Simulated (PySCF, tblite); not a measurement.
# C₆H₁₀GeSe: geometry, infrared bands and NMR shifts

Wanted: the infrared bands and NMR shifts of C₆H₁₀GeSe (`C#C[C@@H]1[GeH2][CH2]CC[Se]1`), by calculation.

Programs: tblite 0.8.0 and PySCF 2.14.0, with density-fitted response routines of our own. Each step states its level of theory. These are calculated values for one molecule in the gas phase, unless marked as measured. Atoms count from 0, in the outputs and in this text.

### Step 1. The molecule as given

18 atoms, charge 0, multiplicity 1; geometry from: force field or distance geometry start.

Bonds of the start (Å): C0–C1 1.22, C1–C2 1.46, C2–Ge3 1.92, Ge3–C4 1.92, C4–C5 1.50, C5–C6 1.52, C6–Se7 1.97, Se7–C2 1.96, C0–H8 1.07, C2–H9 1.11, Ge3–H10 1.56, Ge3–H11 1.58, C4–H12 1.09, C4–H13 1.12, C5–H14 1.13, C5–H15 1.11, C6–H16 1.11, C6–H17 1.08.

### Step 2. Geometry optimisation with GFN2-xTB

Job settings and geometry (Å):

```
{"job": {"kind": "relax", "xc": "GFN2-xTB", "basis": "xTB"}, "charge": 0, "multiplicity": 1}
C      3.433700     0.101100    -1.011200
C      2.476000    -0.089900    -0.276400
C      1.369200    -0.325600     0.643400
Ge     0.048600    -1.502400    -0.102700
C     -1.520500    -0.660000    -0.817000
C     -1.855400     0.676800    -0.235400
C     -0.754300     1.708400    -0.376200
Se     0.511600     1.377300     1.098300
H      4.272000     0.273600    -1.655800
H      1.798900    -0.754600     1.577700
H      0.657100    -2.387800    -1.229600
H     -0.378100    -2.509000     1.043800
H     -1.453300    -0.623200    -1.904900
H     -2.398700    -1.318500    -0.585600
H     -2.084300     0.647600     0.867800
H     -2.780200     1.045000    -0.736100
H     -0.211600     1.637200    -1.339500
H     -1.139600     2.710100    -0.236800
```

Launch:

```sh
OMP_NUM_THREADS=1 python probes_run.py task.json out
```

One launch serves the whole session: the jobs run in the order shown.

Log:

```text
step      E/eV     max force
  0    -624.05628    2.455
  1    -624.20933    4.587
  2    -624.28080    2.524
  3    -624.36400    0.431
  4    -624.37714    0.292
  5    -624.39953    0.539
  6    -624.41117    0.393
  7    -624.42219    0.239
  8    -624.43004    0.250
  9    -624.43667    0.302
 10    -624.44035    0.178
 11    -624.44256    0.104
 12    -624.44423    0.112
 13    -624.44569    0.136
 14    -624.44686    0.082
 15    -624.44787    0.078
 16    -624.44892    0.092
 17    -624.45014    0.121
 18    -624.45148    0.103
 19    -624.45297    0.100
 20    -624.45477    0.123
 21    -624.45688    0.158
 22    -624.45896    0.143
 23    -624.46068    0.103
 24    -624.46214    0.080
 25    -624.46364    0.110
 26    -624.46534    0.129
 27    -624.46711    0.097
 28    -624.46889    0.098
 29    -624.47094    0.129
 30    -624.47367    0.177
 31    -624.47721    0.156
 32    -624.48124    0.168
 33    -624.48538    0.142
 34    -624.48967    0.160
 35    -624.49428    0.181
 36    -624.49961    0.197
 37    -624.50604    0.208
 38    -624.51318    0.210
 39    -624.51994    0.189
 40    -624.52560    0.172
 41    -624.52949    0.188
 42    -624.52924    0.240
 43    -624.53687    0.164
 44    -624.54116    0.173
 45    -624.54750    0.158
 46    -624.55223    0.170
 47    -624.55692    0.166
 48    -624.56025    0.121
 49    -624.56261    0.092
 50    -624.56409    0.144
 51    -624.56488    0.090
 52    -624.56567    0.059
 53    -624.56623    0.046
 54    -624.56674    0.046
 55    -624.56723    0.051
 56    -624.56778    0.058
 57    -624.56839    0.051
 58    -624.56911    0.060
 59    -624.56976    0.061
 60    -624.57027    0.070
 61    -624.57071    0.075
 62    -624.57111    0.045
 63    -624.57144    0.037
 64    -624.57166    0.028
 65    -624.57182    0.030
 66    -624.57194    0.025
 67    -624.57203    0.023
 68    -624.57211    0.023
 69    -624.57222    0.037
 70    -624.57239    0.049
 71    -624.57260    0.044
 72    -624.57277    0.026
 73    -624.57288    0.030
 74    -624.57298    0.029
 75    -624.57312    0.037
 76    -624.57329    0.035
 77    -624.57343    0.024
 78    -624.57352    0.020
 79    -624.57358    0.018
 80    -624.57366    0.022
 81    -624.57375    0.024
 82    -624.57384    0.020
 83    -624.57389    0.018
 84    -624.57393    0.019
 85    -624.57398    0.020
 86    -624.57402    0.020
 87    -624.57407    0.017
 88    -624.57411    0.011
 89    -624.57413    0.013
 90    -624.57415    0.013
 91    -624.57417    0.011
 92    -624.57419    0.009
```

Hardware: 1 thread of Arm Neoverse N1, shared host.

Relaxation path: (not every step is listed)

```
step  energy from step 0 (eV)  largest force (eV/Å)
   0                   0.0000                2.4551
   1                  -0.1531                4.5870
   2                  -0.2245                2.5236
   3                  -0.3077                0.4311
   4                  -0.3209                0.2916
   5                  -0.3433                0.5388
   6                  -0.3549                0.3926
   7                  -0.3659                0.2392
   8                  -0.3738                0.2496
  15                  -0.3916                0.0775
  22                  -0.4027                0.1426
  29                  -0.4147                0.1294
  36                  -0.4433                0.1972
  43                  -0.4806                0.1641
  50                  -0.5078                0.1443
  57                  -0.5121                0.0514
  64                  -0.5154                0.0282
  71                  -0.5163                0.0441
  78                  -0.5172                0.0199
  85                  -0.5177                0.0198
  87                  -0.5178                0.0172
  88                  -0.5178                0.0109
  89                  -0.5178                0.0133
  90                  -0.5179                0.0135
  91                  -0.5179                0.0108
  92                  -0.5179                0.0095
```

Close pairs (by a distance rule), those that changed most:

```
   bond  before (Å)  after (Å)  change (Å)
Ge3–H11       1.584      1.505      -0.079
 C2–Ge3       1.920      1.995      +0.076
 Ge3–C4       1.919      1.978      +0.059
Ge3–H10       1.557      1.510      -0.047
 C2–Se7       1.960      2.003      +0.043
 C5–H14       1.127      1.094      -0.033
  C4–C5       1.496      1.527      +0.031
 C4–H13       1.122      1.092      -0.030
```

The final coordinates are the input of the step that follows.

### Step 3. Harmonic vibrations with GFN2-xTB

Job settings and geometry (Å):

```
{"job": {"kind": "ir", "xc": "GFN2-xTB", "basis": "xTB"}, "charge": 0, "multiplicity": 1}
C      2.806107     0.297688    -1.405060
C      2.216642    -0.029475    -0.412058
C      1.413938    -0.401286     0.709569
Ge    -0.045904    -1.664328     0.204878
C     -1.257856    -0.662876    -0.995559
C     -1.737792     0.656330    -0.395733
C     -0.603284     1.630273    -0.112640
Se     0.473657     1.194943     1.470942
H      3.377921     0.571270    -2.241241
H      2.032832    -0.773053     1.529056
H      0.528242    -2.872638    -0.494474
H     -0.736908    -2.117493     1.462571
H     -0.726098    -0.464452    -1.929589
H     -2.121781    -1.282020    -1.244785
H     -2.289495     0.464740     0.529141
H     -2.429719     1.136733    -1.096361
H      0.090939     1.696086    -0.954196
H     -1.000200     2.625875     0.099122
```

Log:

```text
mode    cm-1     km/mol
  1      61.1      0.69
  2      92.9      0.02
  3     118.5      1.05
  4     127.8      0.54
  5     199.2      1.38
  6     203.9      0.03
  7     270.3      0.64
  8     334.3      4.80
  9     357.5      5.56
 10     387.6      9.64
 11     442.1     37.81
 12     515.4     14.81
 13     537.3     16.55
 14     550.5      5.85
 15     576.4     22.76
 16     606.8     30.32
 17     633.8    165.61
 18     668.1     29.02
 19     687.6     21.46
 20     757.4    120.22
 21     805.1    185.91
 22     820.3     17.92
 23     925.0      2.47
 24     971.5     12.78
 25     994.6      6.58
 26    1018.2     11.10
 27    1056.7      5.90
 28    1107.5      3.32
 29    1145.2      7.95
 30    1154.5     10.39
 31    1204.9      4.51
 32    1241.8     24.98
 33    1275.4      3.12
 34    1339.9      2.45
 35    1422.2      2.18
 36    1451.6      2.49
 37    1481.6      3.55
 38    1918.8    362.35
 39    2000.5    474.13
 40    2252.0     13.69
 41    2922.6      7.97
 42    2926.4     57.78
 43    2942.1      9.86
 44    2944.5     19.82
 45    2957.3     33.08
 46    2960.1     34.27
 47    2963.5     34.34
 48    3390.6      5.48
```

Which atoms move in the most intense modes:

```
cm⁻¹  km/mol                                  atoms
 442    37.8            H10 22 %, H11 19 %, C5 17 %
 634   165.6                      H10 55 %, H8 22 %
 757   120.2  H13 22 %, C4 19 %, H12 17 %, H11 12 %
 805   185.9                     H11 46 %, H10 41 %
1919   362.4                     H10 71 %, H11 28 %
2000   474.1                     H11 71 %, H10 27 %
2926    57.8                               H15 82 %
2964    34.3           H13 33 %, H14 30 %, H17 23 %
```

### Step 4. NMR shieldings: PBE0/pcSseg-1

Settings changed since step 3:

```diff
@@ -1,2 +1,2 @@
-{"job": {"kind": "ir", "xc": "GFN2-xTB", "basis": "xTB"}, "charge": 0, "multiplicity": 1}
+{"job": {"kind": "nmr", "xc": "PBE0", "basis": "pcSseg-1"}, "charge": 0, "multiplicity": 1}
 C      2.806107     0.297688    -1.405060
```

Method: GIAO PBE0/pcSseg-1 NMR shielding, non-relativistic, gas phase.

Log:

```text
coarse grid: 70552 points
cycle   1  E = -4711.7119379466  dE = -7.584e-01  |g| = 1.135e+00  |ddm| = 4.282e+00
cycle   2  E = -4711.6842301608  dE =  2.771e-02  |g| = 1.031e+00  |ddm| = 1.278e+00
cycle   3  E = -4711.7982321331  dE = -1.140e-01  |g| = 1.883e-01  |ddm| = 8.258e-01
cycle   4  E = -4711.8034679874  dE = -5.236e-03  |g| = 8.927e-02  |ddm| = 2.396e-01
cycle   5  E = -4711.8054163632  dE = -1.948e-03  |g| = 2.580e-02  |ddm| = 8.401e-02
cycle   6  E = -4711.8055623829  dE = -1.460e-04  |g| = 6.980e-03  |ddm| = 2.625e-02
cycle   7  E = -4711.8055735445  dE = -1.116e-05  |g| = 1.388e-03  |ddm| = 6.985e-03
cycle   8  E = -4711.8055738480  dE = -3.035e-07  |g| = 3.386e-04  |ddm| = 1.585e-03
final grid: 147080 points
cycle   9  E = -4711.8056042211  dE = -1.229e-07  |g| = 4.508e-04  |ddm| = 3.370e-03
cycle  10  E = -4711.8056041706  dE =  5.046e-08  |g| = 6.375e-04  |ddm| = 1.060e-03
cycle  11  E = -4711.8056042740  dE = -1.034e-07  |g| = 4.068e-05  |ddm| = 5.917e-04
cycle  12  E = -4711.8056042744  dE = -3.893e-10  |g| = 1.403e-05  |ddm| = 5.560e-05
converged SCF energy = -4711.8056042744

GIAO shielding tensors (ppm)
atom      isotropic    diamagn.    paramagn.     s11        s22        s33       span
  0 C      107.592     258.012    -150.421     37.005     50.293    235.477    198.472
  1 C       98.046     260.228    -162.182    -11.989      8.761    297.368    309.357
  2 C      170.459     249.564     -79.105    153.863    173.731    183.781     29.918
  3 Ge    1466.753    2753.023   -1286.271   1409.065   1474.560   1516.634    107.569
  4 C      174.085     248.470     -74.385    159.369    171.596    191.290     31.922
  5 C      152.668     245.443     -92.775    136.959    155.565    165.480     28.521
  6 C      153.658     246.187     -92.529    143.196    148.607    169.169     25.972
  7 Se    1366.700    2997.194   -1630.494   1009.068   1412.899   1678.133    669.065
  8 H       29.714      33.863      -4.149     24.398     24.639     40.105     15.707
  9 H       29.132      29.328      -0.195     23.893     25.850     37.655     13.762
 10 H       27.399      28.205      -0.806     20.359     21.879     39.958     19.599
 11 H       27.327      28.721      -1.394     20.796     22.481     38.705     17.909
 12 H       30.215      30.217      -0.003     27.062     27.665     35.917      8.856
 13 H       30.533      29.031       1.503     24.723     27.695     39.181     14.458
 14 H       29.647      29.626       0.021     26.492     27.620     34.831      8.340
 15 H       29.163      28.404       0.759     23.141     27.302     37.046     13.905
 16 H       28.421      29.657      -1.237     24.542     27.328     33.392      8.851
 17 H       29.282      29.258       0.024     22.486     27.445     37.914     15.428
```

It took 1.7 min on 1 thread of Arm Neoverse N1, shared host; peak memory 1.1 GiB.

Shifts follow as δ = σ(reference) − σ, with reference shieldings (ppm) from runs at the same level and on the same kind of geometry: ¹H TMS 31.72, ¹³C TMS 186.9, ⁷⁷Se Me2Se 1758, ⁷³Ge GeMe4 1331. The references are single molecules in the gas phase.

```
atoms                                                  environment  σ (ppm)  δ (ppm)
   C1                                                alkyne carbon     98.0     88.9
   C0                                       terminal alkyne carbon    107.6     79.3
   C5                                            sp3 CH2 in a ring    152.7     34.3
   C6                                         sp3 CH2 bonded to Se    153.7     33.3
   C2                       propargylic sp3 CH bonded to Ge and Se    170.5     16.5
   C4                                         sp3 CH2 bonded to Ge    174.1     12.8
  H11  hydrogen on a germanium bonded to 2 C, in a 6-membered ring    27.33     4.39
  H10  hydrogen on a germanium bonded to 2 C, in a 6-membered ring    27.40     4.32
  H16                          hydrogen on an sp3 CH2 bonded to Se    28.42     3.30
   H9         hydrogen on a propargylic sp3 CH bonded to Ge and Se    29.13     2.58
  H15                             hydrogen on an sp3 CH2 in a ring    29.16     2.55
  H17                          hydrogen on an sp3 CH2 bonded to Se    29.28     2.44
  H14                             hydrogen on an sp3 CH2 in a ring    29.65     2.07
   H8                         hydrogen on a terminal alkyne carbon    29.71     2.00
  H12                          hydrogen on an sp3 CH2 bonded to Ge    30.21     1.50
  H13                          hydrogen on an sp3 CH2 bonded to Ge    30.53     1.18
  Ge3           germanium bonded to 2 C, 2 H, in a 6-membered ring     1467     -136
  Se7                 selenium bonded to 2 C, in a 6-membered ring     1367      392
```

The run also stored atomic charges by several schemes (e):

```
atoms  Mulliken    IAO  Hirshfeld  ESP fit
   C0     -0.38  -0.26      -0.12    -0.40
   C1      0.39  -0.03      -0.06     0.04
   C2     -0.63  -0.46      -0.11    -0.38
  Ge3      0.51   0.64       0.33     0.36
   C4     -0.47  -0.50      -0.15    -0.33
   C5     -0.19  -0.25      -0.08     0.23
   C6     -0.29  -0.37      -0.08    -0.38
  Se7     -0.03   0.14       0.05    -0.10
```

Mayer bond orders: C0–C1 2.49, C1–C2 0.92, C2–Ge3 0.79, Ge3–C4 0.95, C4–C5 1.03, C5–C6 1.00, C6–Se7 1.03, Se7–C2 1.02.

Ring of atoms C2, Ge3, C4, C5, C6, Se7: NICS(0) -2.4, NICS(1) -1.7, NICS(1)zz 5.9 ppm (means of both faces).

### Step 5. What came out

```
                                 quantity                                                           value
strongest single infrared mode (GFN2-xTB)                                           2000 cm⁻¹, 474 km/mol
             zero-point energy (GFN2-xTB)                                                   82.5 kcal/mol
   ¹³C shifts against TMS (PBE0/pcSseg-1)                          88.9, 79.3, 34.3, 33.3, 16.5, 12.8 ppm
    ¹H shifts against TMS (PBE0/pcSseg-1)  4.39, 4.32, 3.30, 2.58, 2.55, 2.44, 2.07, 2.00, 1.50, 1.18 ppm
⁷³Ge shifts against GeMe4 (PBE0/pcSseg-1)                                                        -136 ppm
⁷⁷Se shifts against Me2Se (PBE0/pcSseg-1)                                                         392 ppm
```

The optimisation took 92 steps and gained 0.518 eV; among the close pairs (by a distance rule), Ge3–H11 changed most, from 1.584 to 1.505 Å. No mode is imaginary among the 48: a minimum at this level. The strongest single mode, at 2000 cm⁻¹, moves mainly H11. Unscaled tight-binding wavenumbers are off by several per cent, some by more. Its intensities can rank the bands wrongly. At PBE0/pcSseg-1: The widest tensor belongs to Se7: span 669 ppm, with a paramagnetic part of -1630 ppm. Spin-orbit coupling is left out, which matters for shieldings and couplings at and beside the heavy atoms.
